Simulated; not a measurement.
**CsGe3: one candidate of a structure search**

Aim: relax a trial structure of CsGe3 and see where it ends.

Program: an electronic-structure code. Level of theory: DFT PBE, scalar-relativistic, plane waves, PAW. These are calculated values, not measurements.

2 further runs of the same task are left out: 1 that didn't finish, 1 set aside as unsound or not needed.

### Step 1. The structure to begin with

It takes space group Pm-3m (No. 221, cubic). The conventional cell has a = 4.199 Å, b = 4.199 Å, c = 4.199 Å, α = 90.00°, β = 90.00°, γ = 90.00°. Around Cs (site symmetry m-3m) lie 6 Ge at 2.10 Å. Ge (site symmetry 4/mmm) is surrounded by 2 Cs at 2.10 Å.

Structure file:

```
CELL_PARAMETERS angstrom
4.19934 0.00000 0.00000
0.00000 4.19934 0.00000
0.00000 0.00000 4.19934
ATOMIC_POSITIONS crystal
Cs 0.50000 0.50000 0.50000
Ge 0.00000 0.50000 0.50000
Ge 0.50000 0.00000 0.50000
Ge 0.50000 0.50000 0.00000
```

A structure generator made this guess: random cell by space group and Wyckoff sites (Pm-3m, No. 221). Lengths come from tabulated atomic sizes and are only a guess.

### Step 2. The guess as it stands, on a coarse mesh

The input, input.yaml:

```yaml
crystal:
  lattice:
    - [4.19933944, 0.0, 0.0]
    - [0.0, 4.19933944, 0.0]
    - [0.0, 0.0, 4.19933944]
  atoms:
    - { symbol: Cs, position: [0.5, 0.5, 0.5] }
    - { symbol: Ge, position: [0.0, 0.5, 0.5] }
    - { symbol: Ge, position: [0.5, 0.0, 0.5] }
    - { symbol: Ge, position: [0.5, 0.5, 0.0] }
basis:
  ecutwfc: 420
kpoints:
  mp_grid: { grid: [4, 4, 4] }
hamiltonian:
  xc: pbe
scf:
  occupations: { method: gaussian, width: 0.1 }
  lower_state_search: "off"
output:
  forces: true
  stress: true
  eigenvalues: true
```

Started as:

```
> dft run input.yaml --threads 1 --pin off --max-ram 2048MiB --backend cpu --events-out ev --progress --plain --runs-dir out
```

Log (excerpt; [...] marks lines left out):

```text
[...]
SCF converged after 9 iterations
Free energy (F): -18526.007552 eV
[...]
E sigma→0 (E₀):  -18525.985902 eV
Entropy (-TS):   -0.043300 eV (-10.825 meV/atom)
Fermi energy:    13.043440 eV
[...]
--- Forces (eV/Å), atoms counted from 1 ---
  atom   1  Cs     0.00000000    -0.00000000     0.00000000
  atom   2  Ge     0.00000000    -0.00000000     0.00000000
  atom   3  Ge     0.00000000    -0.00000000     0.00000000
  atom   4  Ge    -0.00000000    -0.00000000     0.00000000
[...]
--- Stress (GPa, compression-positive) ---
      131.395804       0.000000      -0.000000
        0.000000     131.395804       0.000000
       -0.000000       0.000000     131.395804
  P = ⅓ Tr σ = 131.3958 GPa (1313.958 kbar)
--- Band table (eV; the first three rows and the last of 10) ---
[...]
```

Wall time 2.2 s (1 thread of Arm Neoverse V1, shared host); peak memory 0.32 GiB.

The probe gives pressure 131.4 GPa, largest force 0.00 eV/Å, gap on this mesh none (metal). A cheap, loose relaxation comes first.

### Step 3. Coarse relaxation

input.yaml, as its differences from that of step 2:

```diff
@@ -23 +23,6 @@
   eigenvalues: true
+relax:
+  adjacent_minimum: "off"
+  f_tol: 0.04
+  max_steps: 70
+  cell: { stress_tol: 0.4 }
```

Started as:

```
> dft run input.yaml --threads 1 --pin off --max-ram 2048MiB --backend cpu --events-out ev --progress --plain --runs-dir out
```

Log:

```text
Warning: RAYON_NUM_THREADS=1 ignored (pool sized by the plan → 1); use --threads N
Engine: dft, aarch64-unknown-linux-gnu
Pseudopotentials: kind: paw
Pseudopotential: Cs, paw, valence charge 9, recommended cutoff 420 eV (normal), Cs.paw
Pseudopotential: Ge, paw, valence charge 14, recommended cutoff 420 eV (normal), Ge.paw
Functional definition: PBE
  parameter kappa = 0.804
  parameter beta = 0.06672455060314922
  exchange = pbe_x(kappa = kappa, mu = beta*pi^2/3)
  correlation = pbe_c(beta = beta)
Crystal: 4 atoms, lattice volume = 74.053 Å³
Basis set: ecut = 420 eV, 1419 PW (Γ), exchange–correlation on 60×60×60 points (8 copies of the dense FFT grid, shifted against one another)
Bands: 31, of which v1, the nominal top of the filled ones, is band 26 counted from 1 (25 counted from 0)
Symmetry: 48 space group operations
Space group: Pm-3m (ITA 221), of the structure as read, at distance tolerance 4.2e-5 Å
k-points: 10 of 64
Non-local potential: Cs, projectors of the file, l = 0: 3, l = 1: 2, l = 2: 2, l = 3: 2
Non-local potential: Ge, projectors of the file, l = 0: 2, l = 1: 2, l = 2: 3, l = 3: 1
PAW form: soft (Blöchl's): semilocal exchange-correlation on the pseudo side does not see the compensation charge
PAW one-centre angular grid: Cs, 194 points (default); XC on 64 Gauss nodes
PAW one-centre angular grid: Ge, 590 points (default); XC on 64 Gauss nodes
Initial density: superposition of atomic densities (neutral atoms: chi_scale 0, normalization atom), corrected by the library's trained network
Initial wavefunctions: pseudopotential atomic-orbital guess
Functional: x = pbe(κ = 0.804, μ = 0.2195149727645171), c = pbe(β = 0.06672455060314922)
SCF iter   1: F=—  HF=-18531.934040 eV  |F-HF|=—  |Δ(HF+E_count)|=         —  Δρ=9.37e-2  dr2=1.74e1  ethr=1.77e-3  ⟨swp⟩=9.3  Hψ=1791  notcnv=0
preconditioner: auto → LDOS  [metal: Δε(μ)=0.058 eV  Ē_g=21.819 eV  σ=0.100 eV  W_gap=0.32  n_scr=18 (ndim 8)  ℏωp=30.8 eV  f_vac=0.048  D(μ)=2.87/eV (n_scr^D=26)  β→1.0]
SCF iter   2: F=—  HF=-18526.316583 eV  |F-HF|=—  |Δ(HF+E_count)|=    5.62e0  Δρ=3.90e-2  dr2=1.11e0  ethr=1.77e-3  ⟨swp⟩=4.0  Hψ=820  notcnv=0  defer=9
SCF iter   3: F=—  HF=-18526.114455 eV  |F-HF|=—  |Δ(HF+E_count)|=   2.02e-1  Δρ=1.58e-2  dr2=2.22e-1  ethr=1.77e-3  ⟨swp⟩=3.2  Hψ=680  notcnv=0  defer=9
SCF iter   4: F=—  HF=-18526.040185 eV  |F-HF|=—  |Δ(HF+E_count)|=   7.43e-2  Δρ=6.96e-3  dr2=2.74e-2  ethr=4.36e-4  ⟨swp⟩=3.0  Hψ=663  notcnv=0  defer=6
SCF iter   5: F=—  HF=-18526.006731 eV  |F-HF|=—  |Δ(HF+E_count)|=   3.35e-2  Δρ=1.84e-3  dr2=1.59e-3  ethr=5.37e-5  ⟨swp⟩=2.0  Hψ=629  notcnv=0  defer=6
SCF iter   6: F=—  HF=-18526.007352 eV  |F-HF|=—  |Δ(HF+E_count)|=   6.21e-4  Δρ=4.01e-4  dr2=1.04e-4  ethr=3.12e-6  ⟨swp⟩=2.0  Hψ=391  notcnv=0  defer=6
SCF iter   7: F=—  HF=-18526.007462 eV  |F-HF|=—  |Δ(HF+E_count)|=   1.10e-4  Δρ=1.25e-4  dr2=1.02e-5  ethr=2.04e-7  ⟨swp⟩=3.0  Hψ=665  notcnv=0  defer=6
SCF iter   8: F=—  HF=-18526.007551 eV  |F-HF|=—  |Δ(HF+E_count)|=   8.90e-5  Δρ=2.35e-5  dr2=2.90e-7  ethr=1.99e-8  ⟨swp⟩=2.0  Hψ=405  notcnv=0  defer=6
SCF iter   9: F=-18526.007552 eV  HF=-18526.007552 eV  |F-HF|=1.65e-8  |Δ(HF+E_count)|=   4.97e-7  Δρ=5.21e-6  dr2=1.12e-8  ethr=1.96e-10  ⟨swp⟩=9.9  Hψ=1633  notcnv=0
SCF 1 converged in 9 iterations: F = -18526.007552 eV  dr2 = 1.12e-8
relax step   1: F+E_penalty+E_count = -18526.00755176 eV  Δ(F+E_penalty+E_count) = +0.000e0 eV  max|allowed force component| = 3.152e-29 eV/Å  Δτ_max = 0.0000 Å  P = +131.396 GPa  Ω = 74.053 Å³  (9 SCF iters, dr2 threshold 1.00e-7 eV, accepted)
Crystal: 4 atoms, lattice volume = 85.420 Å³
Basis set: ecut = 420 eV, 1743 PW (Γ), exchange–correlation on 60×60×60 points (8 copies of the dense FFT grid, shifted against one another)
Initial density: handed on by an earlier stage of this run
Initial wavefunctions: those handed on with the density
iter 1 solved again at ethr=6.25e-5 eV; its pass at ethr=3.10e-3 eV (dr2=3.19e-2 eV) is discarded
SCF iter   1: F=—  HF=-18533.495726 eV  |F-HF|=—  |Δ(HF+E_count)|=         —  Δρ=8.07e-3  dr2=3.32e-2  ethr=6.25e-5  ⟨swp⟩=1.9  Hψ=1752  notcnv=0
preconditioner: auto → LDOS  [metal: Δε(μ)=0.076 eV  Ē_g=21.330 eV  σ=0.100 eV  W_gap=0.41  n_scr=26 (ndim 8)  ℏωp=28.7 eV  f_vac=0.093  D(μ)=3.71/eV (n_scr^D=26)  β→1.0]
SCF iter   2: F=—  HF=-18533.486544 eV  |F-HF|=—  |Δ(HF+E_count)|=   9.18e-3  Δρ=1.45e-3  dr2=2.29e-3  ethr=6.25e-5  ⟨swp⟩=2.4  Hψ=595  notcnv=0
SCF iter   3: F=—  HF=-18533.486514 eV  |F-HF|=—  |Δ(HF+E_count)|=   3.08e-5  Δρ=5.85e-4  dr2=2.52e-4  ethr=4.50e-6  ⟨swp⟩=2.0  Hψ=552  notcnv=0
SCF iter   4: F=—  HF=-18533.486718 eV  |F-HF|=—  |Δ(HF+E_count)|=   2.04e-4  Δρ=4.32e-4  dr2=1.31e-4  ethr=4.94e-7  ⟨swp⟩=2.0  Hψ=566  notcnv=0
SCF iter   5: F=—  HF=-18533.486591 eV  |F-HF|=—  |Δ(HF+E_count)|=   1.27e-4  Δρ=1.25e-4  dr2=1.10e-5  ethr=2.56e-7  ⟨swp⟩=2.0  Hψ=566  notcnv=0
SCF iter   6: F=—  HF=-18533.486593 eV  |F-HF|=—  |Δ(HF+E_count)|=   1.95e-6  Δρ=2.58e-5  dr2=5.63e-7  ethr=2.15e-8  ⟨swp⟩=2.0  Hψ=391  notcnv=0
SCF iter   7: F=-18533.486593 eV  HF=-18533.486593 eV  |F-HF|=4.78e-9  |Δ(HF+E_count)|=   1.68e-9  Δρ=7.09e-6  dr2=3.56e-8  ethr=7.84e-10  ⟨swp⟩=6.3  Hψ=1388  notcnv=0
SCF 2 converged in 7 iterations: F = -18533.486593 eV  dr2 = 3.56e-8
relax step   2: F+E_penalty+E_count = -18533.48659280 eV  Δ(F+E_penalty+E_count) = -7.479e0 eV  max|allowed force component| = 1.098e-29 eV/Å  Δτ_max = 0.0000 Å  P = +82.598 GPa  Ω = 85.420 Å³  energy of the carried Pulay correction = -3.813e-3 eV  (7 SCF iters, dr2 threshold 4.00e-7 eV, accepted)
Crystal: 4 atoms, lattice volume = 97.894 Å³
Basis set: ecut = 420 eV, 1935 PW (Γ), exchange–correlation on 60×60×60 points (8 copies of the dense FFT grid, shifted against one another)
iter 1 solved again at ethr=7.62e-5 eV; its pass at ethr=3.10e-3 eV (dr2=3.89e-2 eV) is discarded
SCF iter   1: F=—  HF=-18538.568946 eV  |F-HF|=—  |Δ(HF+E_count)|=         —  Δρ=5.11e-3  dr2=3.89e-2  ethr=7.62e-5  ⟨swp⟩=1.5  Hψ=1809  notcnv=0
preconditioner: auto → LDOS  [metal: Δε(μ)=0.034 eV  Ē_g=20.746 eV  σ=0.100 eV  W_gap=0.19  n_scr=26 (ndim 8)  ℏωp=26.8 eV  f_vac=0.119  D(μ)=7.11/eV (n_scr^D=80)  β→1.0]
SCF iter   2: F=—  HF=-18538.558148 eV  |F-HF|=—  |Δ(HF+E_count)|=   1.08e-2  Δρ=2.79e-3  dr2=7.23e-3  ethr=7.62e-5  ⟨swp⟩=2.6  Hψ=502  notcnv=0
SCF iter   3: F=—  HF=-18538.558586 eV  |F-HF|=—  |Δ(HF+E_count)|=   4.38e-4  Δρ=1.60e-3  dr2=2.97e-3  ethr=1.42e-5  ⟨swp⟩=2.8  Hψ=578  notcnv=0
SCF iter   4: F=—  HF=-18538.558738 eV  |F-HF|=—  |Δ(HF+E_count)|=   1.52e-4  Δρ=1.04e-3  dr2=5.86e-4  ethr=5.83e-6  ⟨swp⟩=2.0  Hψ=565  notcnv=0
SCF iter   5: F=—  HF=-18538.558325 eV  |F-HF|=—  |Δ(HF+E_count)|=   4.13e-4  Δρ=2.20e-4  dr2=4.32e-5  ethr=1.15e-6  ⟨swp⟩=2.0  Hψ=558  notcnv=0
SCF iter   6: F=—  HF=-18538.558290 eV  |F-HF|=—  |Δ(HF+E_count)|=   3.54e-5  Δρ=6.09e-5  dr2=4.49e-6  ethr=8.46e-8  ⟨swp⟩=2.0  Hψ=565  notcnv=0
SCF iter   7: F=-18538.558294 eV  HF=-18538.558294 eV  |F-HF|=1.89e-7  |Δ(HF+E_count)|=   4.13e-6  Δρ=1.45e-5  dr2=3.19e-7  ethr=7.84e-10  ⟨swp⟩=4.7  Hψ=1596  notcnv=0
SCF 3 converged in 7 iterations: F = -18538.558294 eV  dr2 = 3.19e-7
relax step   3: F+E_penalty+E_count = -18538.55829383 eV  Δ(F+E_penalty+E_count) = -5.072e0 eV  max|allowed force component| = 3.234e-29 eV/Å  Δτ_max = 0.0000 Å  P = +50.661 GPa  Ω = 97.894 Å³  energy of the carried Pulay correction = -7.422e-3 eV  (7 SCF iters, dr2 threshold 4.00e-7 eV, accepted)
[... from here on, the SCF cycles and remarks between the steps are left out ...]
relax step   4: F+E_penalty+E_count = -18541.87174816 eV  Δ(F+E_penalty+E_count) = -3.313e0 eV  max|allowed force component| = 4.312e-29 eV/Å  Δτ_max = 0.0000 Å  P = +28.807 GPa  Ω = 111.527 Å³  energy of the carried Pulay correction = -1.082e-2 eV  (7 SCF iters, dr2 threshold 4.00e-7 eV, accepted)
relax step   5: F+E_penalty+E_count = -18543.70303995 eV  Δ(F+E_penalty+E_count) = -1.831e0 eV  max|allowed force component| = 1.030e-29 eV/Å  Δτ_max = 0.0000 Å  P = +11.842 GPa  Ω = 126.371 Å³  energy of the carried Pulay correction = -1.402e-2 eV  (7 SCF iters, dr2 threshold 4.00e-7 eV, accepted)
relax step   6: F+E_penalty+E_count = -18544.18300534 eV  Δ(F+E_penalty+E_count) = -4.800e-1 eV  max|allowed force component| = 5.008e-29 eV/Å  Δτ_max = 0.0000 Å  P = -0.056 GPa  Ω = 139.277 Å³  energy of the carried Pulay correction = -1.645e-2 eV  (7 SCF iters, dr2 threshold 4.00e-7 eV, accepted)
relax step   7: F+E_penalty+E_count = -18545.43272882 eV  Δ(F+E_penalty+E_count) = -1.250e0 eV  max|allowed force component| = 1.064e-28 eV/Å  Δτ_max = 0.0000 Å  P = +11.829 GPa  Ω = 139.277 Å³  stress off target by 1.18e1 GPa  SCF on the basis re-selected at this cell (its energy is not comparable with the rows above)  (9 SCF iters)
relax step   8: F+E_penalty+E_count = -18546.26676446 eV  Δ(F+E_penalty+E_count) = -8.340e-1 eV  max|allowed force component| = 1.365e-29 eV/Å  Δτ_max = 0.0000 Å  P = +6.859 GPa  Ω = 153.893 Å³  energy of the carried Pulay correction = -2.364e-3 eV  (6 SCF iters, dr2 threshold 4.00e-7 eV, accepted)
relax step   9: F+E_penalty+E_count = -18546.80849088 eV  Δ(F+E_penalty+E_count) = -5.417e-1 eV  max|allowed force component| = 1.295e-29 eV/Å  Δτ_max = 0.0000 Å  P = +3.032 GPa  Ω = 172.212 Å³  energy of the carried Pulay correction = -5.736e-3 eV  (7 SCF iters, dr2 threshold 4.00e-7 eV, accepted)
relax step  10: F+E_penalty+E_count = -18547.01811921 eV  Δ(F+E_penalty+E_count) = -2.096e-1 eV  max|allowed force component| = 5.039e-29 eV/Å  Δτ_max = 0.0000 Å  P = +0.523 GPa  Ω = 192.455 Å³  energy of the carried Pulay correction = -8.828e-3 eV  (6 SCF iters, dr2 threshold 4.00e-7 eV, accepted)
relax step  11: F+E_penalty+E_count = -18547.02589099 eV  Δ(F+E_penalty+E_count) = -7.772e-3 eV  max|allowed force component| = 1.012e-29 eV/Å  Δτ_max = 0.0000 Å  P = -0.053 GPa  Ω = 198.383 Å³  energy of the carried Pulay correction = -9.633e-3 eV  (6 SCF iters, dr2 threshold 4.00e-7 eV, accepted)
relax step  12: F+E_penalty+E_count = -18547.09778383 eV  Δ(F+E_penalty+E_count) = -7.189e-2 eV  max|allowed force component| = 7.281e-30 eV/Å  Δτ_max = 0.0000 Å  P = +0.661 GPa  Ω = 198.383 Å³  stress off target by 6.61e-1 GPa  SCF on the basis re-selected at this cell (its energy is not comparable with the rows above)  (8 SCF iters)
relax step  13: F+E_penalty+E_count = -18547.11843649 eV  Δ(F+E_penalty+E_count) = -2.065e-2 eV  max|allowed force component| = 1.550e-29 eV/Å  Δτ_max = 0.0000 Å  P = +0.310 GPa  Ω = 205.461 Å³  energy of the carried Pulay correction = -4.533e-4 eV  (6 SCF iters, dr2 threshold 4.00e-7 eV, accepted)
relax step  14: F+E_penalty+E_count = -18547.12516763 eV  Δ(F+E_penalty+E_count) = -6.731e-3 eV  max|allowed force component| = 3.633e-29 eV/Å  Δτ_max = 0.0000 Å  P = +0.056 GPa  Ω = 212.137 Å³  energy of the carried Pulay correction = -1.126e-3 eV  (8 SCF iters, accepted)
iter 1 solved again at ethr=8.89e-7 eV; its pass at ethr=3.10e-3 eV (dr2=4.53e-4 eV) is discarded
SCF iter   1: F=—  HF=-18547.046703 eV  |F-HF|=—  |Δ(HF+E_count)|=         —  Δρ=9.44e-4  dr2=1.48e-4  ethr=8.89e-7  ⟨swp⟩=3.0  Hψ=2055  notcnv=0
preconditioner: auto → LDOS  [metal: Δε(μ)=0.071 eV  Ē_g=6.558 eV  σ=0.100 eV  W_gap=0.35  n_scr=32 (ndim 8)  ℏωp=11.1 eV  f_vac=0.242  D(μ)=10.45/eV (n_scr^D=92)  β→1.0]
SCF iter   2: F=—  HF=-18547.125589 eV  |F-HF|=—  |Δ(HF+E_count)|=   7.89e-2  Δρ=8.61e-5  dr2=4.24e-5  ethr=2.89e-7  ⟨swp⟩=3.5  Hψ=466  notcnv=0
SCF iter   3: F=—  HF=-18547.125263 eV  |F-HF|=—  |Δ(HF+E_count)|=   3.26e-4  Δρ=6.29e-5  dr2=1.34e-5  ethr=8.30e-8  ⟨swp⟩=2.1  Hψ=364  notcnv=0
SCF iter   4: F=—  HF=-18547.125840 eV  |F-HF|=—  |Δ(HF+E_count)|=   5.77e-4  Δρ=2.67e-5  dr2=2.91e-6  ethr=2.62e-8  ⟨swp⟩=3.7  Hψ=578  notcnv=0
SCF iter   5: F=—  HF=-18547.125883 eV  |F-HF|=—  |Δ(HF+E_count)|=   4.31e-5  Δρ=9.77e-6  dr2=2.80e-7  ethr=5.71e-9  ⟨swp⟩=2.7  Hψ=582  notcnv=0
SCF iter   6: F=—  HF=-18547.125896 eV  |F-HF|=—  |Δ(HF+E_count)|=   1.28e-5  Δρ=2.72e-6  dr2=5.36e-8  ethr=5.48e-10  ⟨swp⟩=2.0  Hψ=575  notcnv=0
SCF iter   7: F=-18547.125896 eV  HF=-18547.125896 eV  |F-HF|=2.62e-9  |Δ(HF+E_count)|=   1.72e-7  Δρ=4.88e-7  dr2=1.02e-9  ethr=5.02e-12  ⟨swp⟩=3.8  Hψ=1148  notcnv=0
SCF 15 converged in 7 iterations: F = -18547.125896 eV  dr2 = 1.02e-9
relax step  15: F+E_penalty+E_count = -18547.12589630 eV  Δ(F+E_penalty+E_count) = -7.287e-4 eV  max|allowed force component| = 5.594e-29 eV/Å  Δτ_max = 0.0000 Å  P = +0.047 GPa  Ω = 212.137 Å³  stress off target by 4.71e-2 GPa  SCF on the basis re-selected at this cell (its energy is not comparable with the rows above)  (7 SCF iters)
basis re-selected at this cell: Δ(F+E_penalty+E_count) = -7.287e-4 eV, ΔP = -0.009 GPa vs the last step (what re-selecting the basis moved, of the pressure what is left beyond the Pulay correction that the steps carried, after the strain that the cell walked since its last selection, with what the two solves' SCF thresholds leave and, on support functions, any second-order correction that the steps lacked; it is no measure of the basis error at this ecutwfc). This SCF's stress stands 4.71e-2 GPa from its target on what of the cell is left free (relax.cell.stress_tol is 4.00e-1 GPa) and its largest allowed force component is 5.59e-29 eV/Å (relax.f_tol is 4.00e-2 eV/Å): within both
SCF converged after 7 iterations
Free energy (F): -18547.125896 eV
Harris-Foulkes:  -18547.125896 eV  (|F-HF|=2.62e-9)
Internal energy: -18547.073888 eV  (E = F + TS)
E sigma→0 (E₀):  -18547.099892 eV
Entropy (-TS):   -0.052009 eV (-13.002 meV/atom)
Fermi energy:    2.106663 eV
--- Per-component energies (eV) ---
  E_band       = -797.444669
  E_kinetic    = 467.492161
  E_local      = -9855.091580  (includes V_loc(G=0)·N_el)
  E_nonlocal   = 1271.392312
  E_hartree    = 4280.202445
  E_xc         = -394.175152
  E_vxc        = -310.547920  (∫ρ·V_xc dr)
  E_paw        = -11110.881491  (= ΣΔE_a)
  E_vpaw       = -931.093814  (= ΣTr[D̂ρ^β])
  E_aug_tail   = 0.000865  (compensation charges beyond the density's cutoff)
  E_ewald      = -3206.013447
  E_smearing   = -0.052009  (= −TS)
  E_closure    = 0.000000  (closes the sum)
  Σ components = -18547.125896   (vs F -18547.125896, Δ=0.00e0)
--- Forces (eV/Å), atoms counted from 1 ---
  atom   1  Cs     0.00000000     0.00000000    -0.00000000
  atom   2  Ge    -0.00000000    -0.00000000    -0.00000000
  atom   3  Ge    -0.00000000     0.00000000    -0.00000000
  atom   4  Ge    -0.00000000     0.00000000     0.00000000
  max |Σ_I F_I| component: 7.92e-29 eV/Å
--- Stress (GPa, compression-positive) ---
        0.047146       0.000000      -0.000000
        0.000000       0.047146      -0.000000
       -0.000000      -0.000000       0.047146
  P = ⅓ Tr σ = 0.0471 GPa (0.471 kbar)
--- Band table (eV; the first three rows and the last of 10) ---
  k-point 0: bands = ["-23.0831", "-23.0604", "-23.0604", "-23.0326", "-23.0326", "-23.0326", "-23.0286", "-23.0286", "-23.0286", "-22.9735", "-22.9735", "-22.9732", "-22.9732", "-22.9732", "-22.9718", "-20.1469", "-7.5455", "-7.5455", "-7.5455", "-5.9841", "-5.5758", "-5.5758", "2.1340", "2.1340", "2.1340", "2.7946", "2.7946", "2.7946", "4.3120", "4.3120", "4.3120"]
  k-point 1: bands = ["-23.0796", "-23.0614", "-23.0604", "-23.0326", "-23.0320", "-23.0320", "-23.0292", "-23.0292", "-23.0286", "-22.9735", "-22.9733", "-22.9732", "-22.9732", "-22.9732", "-22.9720", "-20.1500", "-7.9602", "-7.5389", "-7.5389", "-5.8627", "-5.5695", "-4.8600", "1.8733", "2.0382", "2.0382", "2.5546", "2.5546", "2.6154", "2.7741", "4.2342", "4.2342"]
  k-point 2: bands = ["-23.0756", "-23.0629", "-23.0604", "-23.0326", "-23.0306", "-23.0306", "-23.0306", "-23.0306", "-23.0286", "-22.9735", "-22.9733", "-22.9733", "-22.9733", "-22.9730", "-22.9724", "-20.1531", "-8.2333", "-7.5322", "-7.5322", "-5.8392", "-5.5631", "-4.0600", "1.3005", "1.8743", "1.8875", "1.8875", "2.4552", "2.4552", "2.4579", "4.2130", "4.2130"]
  k-point 9: bands = ["-23.0630", "-23.0630", "-23.0630", "-23.0310", "-23.0310", "-23.0310", "-23.0302", "-23.0302", "-23.0302", "-22.9739", "-22.9730", "-22.9730", "-22.9729", "-22.9729", "-22.9729", "-20.1656", "-8.2031", "-8.2031", "-8.2031", "-4.0368", "-4.0368", "-4.0368", "0.6933", "0.6933", "0.6933", "1.0421", "1.4829", "1.4829", "3.9144", "3.9144", "3.9144"]
--- Relaxed structure (12 steps of the walk, 12 accepted, 3 SCFs on fresh bases) ---
  F+E_penalty+E_count = -18547.12589630 eV   max|allowed force component| = 5.594e-29 eV/Å   (the final SCF, on the basis selected at the relaxed cell)
  cell:  # Å, volume = 212.1374 Å³
    - [5.964020142566506, -1.1008645654772818e-32, -2.6963019221421302e-33]
    - [-1.2292598951030977e-32, 5.964020142566506, -1.5407439555097887e-33]
    - [-1.4123486258839727e-33, -1.5407439555097887e-33, 5.964020142566506]
  atoms:
    - { symbol: Cs, position: [0.49999999999999994, 0.49999999999999994, 0.49999999999999994] }
    - { symbol: Ge, position: [-1.0898360107378818e-36, 0.49999999999999994, 0.49999999999999994] }
    - { symbol: Ge, position: [0.49999999999999994, 1.6515494410951077e-37, 0.49999999999999994] }
    - { symbol: Ge, position: [0.49999999999999994, 0.49999999999999994, 2.249398780013592e-47] }
```

It took 43 s on 1 thread of Arm Neoverse V1, shared host; peak memory 0.43 GiB.

Relaxation path:

```csv
step,E - E(step 1) (eV/cell),largest force component (eV/Å),pressure (GPa),volume (Å³)
1,0.0000,0.0000,131.40,74.05
2,-7.4790,0.0000,82.60,85.42
3,-12.5507,0.0000,50.66,97.89
4,-15.8642,0.0000,28.81,111.53
5,-17.6955,0.0000,11.84,126.37
6,-18.1755,0.0000,-0.06,139.28
7,-19.4252,0.0000,11.83,139.28
8,-20.2592,0.0000,6.86,153.89
9,-20.8009,0.0000,3.03,172.21
10,-21.0106,0.0000,0.52,192.46
11,-21.0183,0.0000,-0.05,198.38
12,-21.0902,0.0000,0.66,198.38
13,-21.1109,0.0000,0.31,205.46
14,-21.1176,0.0000,0.06,212.14
15,-21.1183,0.0000,0.05,212.14
```

Step 1 is the start. Steps 7, 12, 15 each repeat the geometry before them on a plane-wave basis chosen anew, so the energy can jump there without any move.

|  | before | after | change |
| --- | --- | --- | --- |
| a (Å) | 4.199 | 5.964 | +42.0 % |
| b (Å) | 4.199 | 5.964 | +42.0 % |
| c (Å) | 4.199 | 5.964 | +42.0 % |
| volume (Å³/atom) | 18.51 | 53.03 | +186.5 % |
| shortest distance (Å) | 2.100 | 2.982 | +42.0 % |
| space group (0.01 Å) | Pm-3m | Pm-3m | same |

The run keeps the 48 symmetry operations of the start, so it could not have lowered the symmetry.

[end of part 1 of 2]
